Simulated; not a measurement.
# SiSe (SMILES [Si][Se]): levels of theory compared

Aim: a comparison of 6 runs (UHF/STO-3G, UPBE0/STO-3G, r2SCAN/STO-3G, r2SCAN0/STO-3G, MP2/STO-3G, FCI/STO-3G) of SiSe. 

The calculation is run with an electronic-structure code.

48 further runs of the same task are left out: 13 that didn't finish, 35 set aside as unsound or not needed.

## Step 1: The system as given

SiSe has 2 atoms, charge 0, and is taken as a singlet. As SMILES, `[Si][Se]`. The Se2–Si1 distance was set to 3.187 Å, away from the relaxed value.

Bond lengths: Si1–Se2 3.187 Å.

## Step 2: The energy at UHF/STO-3G (run 1)

File run.yaml:

```yaml
crystal:
  periodic: [false, false, false]
  atoms:
    - symbol: Si
      position_ang: [0.000000, 0.000000, -1.062270]
    - symbol: Se
      position_ang: [0.000000, 0.000000, 2.124530]
basis:
  gaussian: {orbitals: STO-3G}
magnetization: {spin_polarized: true}
hamiltonian: {xc: hf}
accuracy: high
```

Command:

```sh
$ dft run run.yaml --threads 1 --pin off --max-ram 2610MiB --events-out events.jsonl --progress --plain --runs-dir runs
```

What it wrote:

```text
Warning: RAYON_NUM_THREADS=1 ignored (pool sized by the plan → 1); use --threads N
Functional definition: HF
  name "HF"
  exchange = exact_x
  correlation = 0
343 factors; integrals over basis functions are off by at most 6.6e-9 eV
mean field evaluation 1: about -72337.8765 eV, gradient 1.5e1 eV
mean field evaluation 2: about -72337.9032 eV, gradient 1.5e1 eV
mean field evaluation 4: about -72345.0631 eV, gradient 1.7e1 eV
mean field evaluation 8: about -72351.9540 eV, gradient 3.9e0 eV
mean field evaluation 16: about -72352.3771 eV, gradient 9.8e-3 eV
mean field evaluation 32: about -72352.4583 eV, gradient 7.0e-1 eV
mean field evaluation 64: about -72351.9644 eV, gradient 9.8e0 eV
mean field evaluation 96: about -72355.4540 eV, gradient 2.2e-5 eV
mean field evaluation 128: about -72355.4098 eV, gradient 6.6e-2 eV
mean field evaluation 160: about -72355.3441 eV, gradient 1.1e0 eV
mean field evaluation 192: about -72355.4445 eV, gradient 1.5e-1 eV
mean field evaluation 224: about -72355.0775 eV, gradient 3.5e-1 eV
mean field evaluation 256: about -72354.8851 eV, gradient 6.5e-1 eV
mean field evaluation 288: about -72352.3642 eV, gradient 2.9e-2 eV
mean field -72355.45401333 eV, -2659.0138907016 hartree, gradient 7.6e-8 eV, S^2 1.702855; 14 other end points of the search recorded, 0 dependent functions left out
reference -72355.45401333 eV, -2659.0138907016 hartree; 24, 24 occupied and 3, 3 virtual orbitals, 343 factors
Total energy: -72355.45401333 eV, -2659.0138907016 hartree
```

It took 1.7 s on 1 thread of Arm Neoverse V1, shared host.

## Step 3: The energy at UPBE0/STO-3G (run 2)

File in.yaml:

```yaml
basis:
  gaussian:
    orbitals: STO-3G
crystal:
  periodic: [false, false, false]
  atoms:
    - symbol: Si
      position_ang: [0.000000, 0.000000, -1.062270]
    - symbol: Se
      position_ang: [0.000000, 0.000000, 2.124530]
total_charge: 0
magnetization:
  spin_polarized: true
  initial_magnetization: 0
hamiltonian:
  xc: {name: PBE0}
accuracy: high
```

Command:

```sh
$ dft run in.yaml --threads 1 --pin off --max-ram 2610MiB --events-out events.jsonl --progress --plain --runs-dir runs
```

What it wrote, shortened:

```text
Warning: RAYON_NUM_THREADS=1 ignored (pool sized by the plan → 1); use --threads N
Functional definition: PBE0
  name "PBE0"
[...]
343 factors; integrals over basis functions are off by at most 6.6e-9 eV
[...]
mean field -72394.95237903 eV, -2660.4654288684 hartree, gradient 1.2e-8 eV, S^2 1.211245; 11 other end points of the search recorded, 0 dependent functions left out
reference -72394.95238041 eV, -2660.4654289189 hartree; 24, 24 occupied and 3, 3 virtual orbitals, 343 factors
Total energy: -72394.95238041 eV, -2660.4654289189 hartree
```

Run time: 9.6 s. Hardware: 1 thread of Arm Neoverse V1, shared host; peak memory 0.13 GiB.

Runs 3 to 5 aren't shown in full; the table further down has their settings and results.

## Step 4: The energy at FCI/STO-3G (run 6)

File in.yaml:

```yaml
crystal:
  periodic: [false, false, false]
  atoms:
    - {symbol: Si, position_ang: [0.000000, 0.000000, -1.062270]}
    - {symbol: Se, position_ang: [0.000000, 0.000000, 2.124530]}
basis:
  gaussian:
    orbitals: STO-3G
total_charge: 0
correlation:
  method: fci
  frozen_orbitals: {Se: 9, Si: 5}
accuracy: high
```

Command:

```sh
$ dft run in.yaml --threads 1 --pin off --max-ram 2610MiB --events-out events.jsonl --progress --plain --runs-dir runs
```

What it wrote, shortened:

```text
Warning: RAYON_NUM_THREADS=1 ignored (pool sized by the plan → 1); use --threads N
[... 2 set-up lines as earlier in the session ...]
[...]
343 factors; integrals over basis functions are off by at most 6.6e-9 eV
[...]
mean field -72352.36420119 eV, -2658.9003421999 hartree, gradient 1.6e-8 eV, S^2 0.000000; 10 other end points of the search recorded, 0 dependent functions left out; unrestricted orbitals would lower it
[...]
determinant -72352.36420119 eV, -2658.9003421999 hartree, with singles and doubles -72353.72159682 eV, -2658.9502255693 hartree
determinant -72351.15338617 eV, -2658.8558455685 hartree, with singles and doubles -72354.32862785 eV, -2658.9725335482 hartree
determinant -72350.36091694 eV, -2658.8267228617 hartree, with singles and doubles -72351.79425844 eV, -2658.8793971902 hartree
unrestricted determinant -72354.39145296 eV, -2658.9748423284 hartree, S^2 1.3766
14 core orbitals not correlated: weight in the atoms' cores, before any rotation towards them, 1.000 or more for the frozen orbitals, at most 0.000 for the correlated occupied ones
reference -72352.36420119 eV, -2658.9003421999 hartree; 10, 10 occupied and 3, 3 virtual orbitals, 343 factors
state -72356.47127571 eV, -2659.0512744046 hartree
14 core orbitals not correlated: weight in the atoms' cores, before any rotation towards them, 1.000 or more for the frozen orbitals, at most 0.000 for the correlated occupied ones
state -72356.47026946 eV, -2659.0512374258 hartree
Total energy: -72356.47127571 eV, -2659.0512744046 hartree
```

Run time: 2.1 s. Hardware: 1 thread of Arm Neoverse V1, shared host.

## Step 5: Overview of the runs

```csv
run,level,frozen core orbitals,energy (Eh),wall time
1,UHF/STO-3G,–,-2659.013891,1.7 s
2,UPBE0/STO-3G,–,-2660.465429,9.6 s
3,r2SCAN/STO-3G,–,-2660.838743,7.8 s
4,r2SCAN0/STO-3G,–,-2660.876365,3.3 s
5,MP2/STO-3G,14,-2658.938047,0.68 s
6,FCI/STO-3G,14,-2659.051274,2.1 s
```

## Step 6: Outcome

| quantity | value |
| --- | --- |
| run 6: total energy | -2659.05127 Eh |
| run 6: correlation energy (14 core orbitals frozen) | -150.9 mEh |

Against full CI in this basis: UHF +37.4 mEh; MP2 +113.2 mEh. Totals of different functionals can't be ranked against each other. In run 5 the log says that unrestricted orbitals would lower the reference, so the values rest on an unstable closed-shell determinant (other closed-shell runs at this shape may share the fault). In runs 1, 2, 3, 4, 5, 6 the basis is minimal, so the values are rough. Spin contamination of the reference: run 1 ⟨S²⟩ = 1.70, run 2 ⟨S²⟩ = 1.21. Where it is this large, the reference is a mixture of spin states, and values that rest on it are in doubt. All runs together took 25 s, the longest 9.6 s.
